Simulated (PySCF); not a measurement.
# C₄H₁₀BO₂−: NMR shifts and electronic excitations

Aim: predict the NMR shifts and electronic excitations of C₄H₁₀BO₂− (`C[B@@H-]1OC[C@H](C)O1`).

The runs use PySCF 2.14.0, with density-fitted response routines of our own; the level of theory stands in each step. All values are computed, except where a source is named. Atoms are numbered from 0 throughout.

**1. The starting structure**

17 atoms, charge -1, multiplicity 1; geometry from: GFN2-xTB, normal-mode sample at 1000 K. It lies 7.37 eV above the xTB minimum.

Bonds of the start (Å): C0–B1 1.68, B1–O2 1.61, O2–C3 1.38, C3–C4 1.59, C4–C5 1.47, C4–O6 1.40, O6–B1 1.70, B1–H10 1.21, C3–H11 1.12, C3–H12 1.01, C4–H13 1.23, C5–H14 1.20, C5–H15 1.28, C5–H16 1.01.

Some bonds of this displaced geometry are stretched far past the usual lengths or broken, so the values below are those of the distortion, not of the molecule at rest.

**2. NMR shieldings: PBE0/pcSseg-1**

The job: settings as JSON, then the geometry in Å.

```
{"job": {"kind": "nmr", "xc": "PBE0", "basis": "pcSseg-1"}, "charge": -1, "multiplicity": 1}
C      2.089675    -0.051607     0.393639
B      1.213136     0.507080    -0.929287
O      0.311817     1.780476    -0.514242
C     -0.634372     1.169552     0.291349
C     -1.184865    -0.128278    -0.447226
C     -1.504002    -1.290269     0.389693
O     -0.094614    -0.546345    -1.213403
H      1.125374    -1.200726     0.898413
H      3.483709    -0.392402    -0.163073
H      2.224316     1.178780     1.552975
H      1.669277     1.112948    -1.872299
H     -0.342924     0.814981     1.316624
H     -1.390982     1.836530     0.344347
H     -2.156631     0.261695    -1.086714
H     -2.204670    -1.094277     1.345103
H     -0.354491    -1.558737     0.881294
H     -1.644555    -2.112123    -0.184679
```

With the program's defaults for keys left out, this is: GIAO PBE0/pcSseg-1 NMR shielding, non-relativistic, gas phase.

Started as:

```bash
OMP_NUM_THREADS=1 python probes_run.py task.json out
```

This one command runs all jobs of the session in turn.

Output:

```text
coarse grid: 13808 points
cycle   1  E = -332.8365074917  dE =  2.975e-01  |g| = 9.739e-01  |ddm| = 3.353e+00
cycle   2  E = -331.3131971785  dE =  1.523e+00  |g| = 2.545e+00  |ddm| = 5.179e+00
cycle   3  E = -332.9925092270  dE = -1.679e+00  |g| = 4.710e-01  |ddm| = 4.633e+00
cycle   4  E = -333.0385351417  dE = -4.603e-02  |g| = 1.970e-01  |ddm| = 6.523e-01
cycle   5  E = -333.0468532622  dE = -8.318e-03  |g| = 6.981e-02  |ddm| = 2.416e-01
cycle   6  E = -333.0479957400  dE = -1.142e-03  |g| = 2.982e-02  |ddm| = 7.994e-02
cycle   7  E = -333.0482261622  dE = -2.304e-04  |g| = 9.469e-03  |ddm| = 3.277e-02
cycle   8  E = -333.0482458809  dE = -1.972e-05  |g| = 1.729e-03  |ddm| = 9.523e-03
cycle   9  E = -333.0482467106  dE = -8.297e-07  |g| = 4.276e-04  |ddm| = 2.385e-03
final grid: 132176 points
cycle  10  E = -333.1148361148  dE = -3.598e-05  |g| = 1.549e-02  |ddm| = 3.269e-02
cycle  11  E = -333.1147325847  dE =  1.035e-04  |g| = 2.723e-02  |ddm| = 3.373e-02
cycle  12  E = -333.1148820125  dE = -1.494e-04  |g| = 1.947e-03  |ddm| = 2.303e-02
cycle  13  E = -333.1148830332  dE = -1.021e-06  |g| = 5.761e-04  |ddm| = 2.054e-03
cycle  14  E = -333.1148831176  dE = -8.437e-08  |g| = 1.947e-04  |ddm| = 8.022e-04
cycle  15  E = -333.1148831282  dE = -1.059e-08  |g| = 3.663e-05  |ddm| = 2.862e-04
cycle  16  E = -333.1148831285  dE = -2.863e-10  |g| = 1.567e-05  |ddm| = 5.437e-05
converged SCF energy = -333.1148831285

GIAO shielding tensors (ppm)
atom      isotropic    diamagn.    paramagn.     s11        s22        s33       span
  0 C        2.364     253.908    -251.544    -40.394      9.371     38.114     78.508
  1 B       82.193     187.508    -105.315     72.262     80.079     94.238     21.976
  2 O      210.492     399.675    -189.182     91.632    219.083    320.763    229.132
  3 C      109.741     245.336    -135.595     68.762    115.245    145.216     76.453
  4 C      100.184     246.525    -146.341     78.480     98.939    123.132     44.653
  5 C      124.163     252.492    -128.329     69.137    142.753    160.600     91.463
  6 O      171.594     399.272    -227.678     81.872    207.695    225.215    143.342
  7 H       20.208      23.843      -3.635     15.850     19.620     25.154      9.304
  8 H       22.496      22.563      -0.067     21.319     22.128     24.041      2.722
  9 H       22.281      22.749      -0.468     20.722     21.484     24.635      3.913
 10 H       26.582      29.509      -2.927     23.664     24.649     31.434      7.770
 11 H       27.908      31.898      -3.989     24.725     27.762     31.238      6.512
 12 H       29.187      33.838      -4.651     25.104     29.020     33.439      8.335
 13 H       26.300      28.694      -2.394     22.921     23.299     32.679      9.758
 14 H       27.488      28.207      -0.720     24.174     24.827     33.463      9.290
 15 H       25.602      28.279      -2.677     20.518     26.175     30.113      9.595
 16 H       29.562      32.866      -3.304     26.752     28.107     33.828      7.075
```

It took 44 s on 1 thread of Arm Neoverse N1, shared host; peak memory 0.75 GiB.

Shifts follow as δ = σ(reference) − σ, with reference shieldings (ppm) from runs at the same level and on the same kind of geometry: ¹H TMS 31.72, ¹³C TMS 186.9, ¹⁷O H2O 336.1, ¹¹B BF3·OEt2 100.1. The references are single molecules in the gas phase, so shifts against H2O, NH3 or PH3 are not on the usual liquid scales. Each atom is listed at this fixed geometry, with no averaging over motion; a spectrum would average atoms that exchange fast.

```csv
atoms,σ (ppm),δ (ppm)
C0,2.4,184.6
C4,100.2,86.7
C3,109.7,77.2
C5,124.2,62.8
H7,20.21,11.51
H9,22.28,9.44
H8,22.50,9.22
H15,25.60,6.11
H13,26.30,5.42
H10,26.58,5.13
H14,27.49,4.23
H11,27.91,3.81
H12,29.19,2.53
H16,29.56,2.15
B1,82.2,17.9
O6,171.6,164.5
O2,210.5,125.6
```

The run also stored atomic charges by several schemes (e):

```csv
atoms,Mulliken,IAO,Hirshfeld,ESP fit
C0,-0.54,-0.30,-0.14,-0.70
B1,0.57,0.17,0.04,0.80
O2,-0.60,-0.51,-0.27,-0.51
C3,0.14,-0.08,-0.06,-0.12
C4,-0.04,0.11,0.02,0.61
C5,-0.20,-0.37,-0.13,-0.72
O6,-0.64,-0.55,-0.28,-0.73
```

Mayer bond orders: C0–B1 0.75, B1–O2 0.81, O2–C3 1.05, C3–C4 0.98, C4–C5 0.99, C4–O6 0.99, O6–B1 0.76.

Ring of atoms B1, O2, C3, C4, O6: NICS(0) -6.5, NICS(1) -3.3, NICS(1)zz -6.2 ppm.

**3. TDDFT and polarisability: B3LYP/def2-SVPD**

Same as in step 2 but for these lines:

```diff
@@ -1,2 +1,2 @@
-{"job": {"kind": "nmr", "xc": "PBE0", "basis": "pcSseg-1"}, "charge": -1, "multiplicity": 1}
+{"job": {"kind": "uv", "xc": "B3LYP", "basis": "def2-SVPD", "nstates": 5, "ntriplets": 2}, "charge": -1, "multiplicity": 1}
 C      2.089675    -0.051607     0.393639
```

Method: TDDFT B3LYP/def2-SVPD, vertical, gas phase, core orbitals frozen in the response.

Output:

```text
coarse grid: 13808 points
cycle   1  E = -333.0206729362  dE =  2.491e-01  |g| = 1.013e+00  |ddm| = 5.997e+00
cycle   2  E = -330.3951791436  dE =  2.625e+00  |g| = 3.118e+00  |ddm| = 2.544e+01
cycle   3  E = -333.2007629383  dE = -2.806e+00  |g| = 4.595e-01  |ddm| = 2.519e+01
cycle   4  E = -333.2374996923  dE = -3.674e-02  |g| = 2.865e-01  |ddm| = 9.806e-01
cycle   5  E = -333.2569747517  dE = -1.948e-02  |g| = 1.027e-01  |ddm| = 4.297e-01
cycle   6  E = -333.2597474229  dE = -2.773e-03  |g| = 3.442e-02  |ddm| = 1.878e-01
cycle   7  E = -333.2600379007  dE = -2.905e-04  |g| = 1.330e-02  |ddm| = 5.339e-02
cycle   8  E = -333.2600750876  dE = -3.719e-05  |g| = 2.187e-03  |ddm| = 1.740e-02
cycle   9  E = -333.2600763080  dE = -1.220e-06  |g| = 5.585e-04  |ddm| = 5.689e-03
final grid: 132176 points
cycle  10  E = -333.3363093888  dE = -7.826e-05  |g| = 5.586e-03  |ddm| = 2.036e-01
cycle  11  E = -333.3362964141  dE =  1.297e-05  |g| = 9.783e-03  |ddm| = 2.174e-02
cycle  12  E = -333.3363154650  dE = -1.905e-05  |g| = 1.072e-03  |ddm| = 1.170e-02
cycle  13  E = -333.3363157084  dE = -2.434e-07  |g| = 4.789e-04  |ddm| = 2.041e-03
cycle  14  E = -333.3363157649  dE = -5.643e-08  |g| = 1.882e-04  |ddm| = 7.833e-04
cycle  15  E = -333.3363157745  dE = -9.637e-09  |g| = 4.659e-05  |ddm| = 3.179e-04
cycle  16  E = -333.3363157750  dE = -5.439e-10  |g| = 1.220e-05  |ddm| = 9.657e-05
converged SCF energy = -333.3363157750

Static polarisability (au): isotropic 109.099, principal 94.490 97.414 135.393

Singlet excitations
state   eV       nm        f      main configurations
  1   3.5721    347.1   0.01499   H->L 0.95
  2   3.8948    318.3   0.02897   H-1->L 0.94
  3   4.5480    272.6   0.00165   H->L+1 0.94
  4   4.6149    268.7   0.01850   H-2->L 0.95
  5   4.8228    257.1   0.00448   H-1->L+1 0.88

Triplet excitations (Tamm-Dancoff, eV): 3.2830 3.4600
```

Run time: 63 s. Hardware: 1 thread of Arm Neoverse N1, shared host; peak memory 0.89 GiB.

The orbitals next to the gap, with their largest atomic shares:

| orbital | eV | atoms |
| --- | --- | --- |
| HOMO−3 | -3.27 | O2 36 %, O6 25 %, B1 12 % |
| HOMO−2 | -2.92 | O6 32 %, O2 12 %, C3 12 % |
| HOMO−1 | -2.17 | O6 33 %, O2 19 %, C0 11 % |
| HOMO | -1.81 | O2 34 %, O6 28 %, C4 9 % |
| LUMO | 2.56 | C0 29 %, H9 22 %, H8 14 % |
| LUMO+1 | 3.65 | C0 34 %, H9 19 %, C5 11 % |
| LUMO+2 | 4.03 | C5 18 %, H14 16 %, H8 16 % |

With each of the 5 states as a Gaussian band of 0.4 eV half-width at 1/e, the curve within the window shown has maxima at 325 nm (ε 1,600), 270 nm (ε 1,000) L/(mol cm). Beyond the last state computed it falls off for lack of states. The curve at chosen wavelengths:

nm, ε (L/mol/cm) and a bar:
```
      242        261 ####
      249        505 #########
      256        766 ##############
      263        947 ##################
      270       1000 ###################
      277        960 ##################
      284        917 #################
      291        947 ##################
      298       1069 ####################
      305       1246 ########################
      312       1418 ###########################
      319       1532 #############################
      326       1562 ##############################
      333       1508 #############################
      340       1386 ##########################
      347       1221 #######################
      354       1037 ###################
      361        851 ################
      368        677 ############
      375        524 #########
      382        396 #######
      389        292 ####
      396        210 ###
      403        148 ##
      410        103 #
      417         70
```

Ground-state properties from the same run:

```csv
property,computed
polarisability (Å³),16.17
HOMO–LUMO gap (eV),4.37
−ε(HOMO) (eV),1.81
```

**4. Results**

```
                                   quantity                                                            value
     ¹³C shifts against TMS (PBE0/pcSseg-1)                                      184.6, 86.7, 77.2, 62.8 ppm
      ¹H shifts against TMS (PBE0/pcSseg-1)  11.51, 9.44, 9.22, 6.11, 5.42, 5.13, 4.23, 3.81, 2.53, 2.15 ppm
¹¹B shifts against BF3·OEt2 (PBE0/pcSseg-1)                                                         17.9 ppm
     ¹⁷O shifts against H2O (PBE0/pcSseg-1)                                                 164.5, 125.6 ppm
           lowest singlet (B3LYP/def2-SVPD)                                      3.57 eV (347 nm), f = 0.015
   brightest single state of those computed                                      state 2, 3.89 eV, f = 0.029
                             lowest triplet                                                          3.28 eV
```

**Reading.** Shifts at one fixed geometry are not the observed spectrum, which averages over the motion. At PBE0/pcSseg-1: Shielding is most anisotropic at O2 (span 229 ppm, paramagnetic term -189 ppm). The lowest singlet, at 3.57 eV, is HOMO→LUMO 0.95 and is weak; of the 5 states computed, the strongest absorption comes from state 2 at 3.89 eV. The lowest triplet lies 0.29 eV below the lowest singlet (triplets in Tamm-Dancoff, singlets in full TDDFT). The lowest singlet lies above −ε(HOMO); no detachment energy was computed, so the anion's states may not be bound.
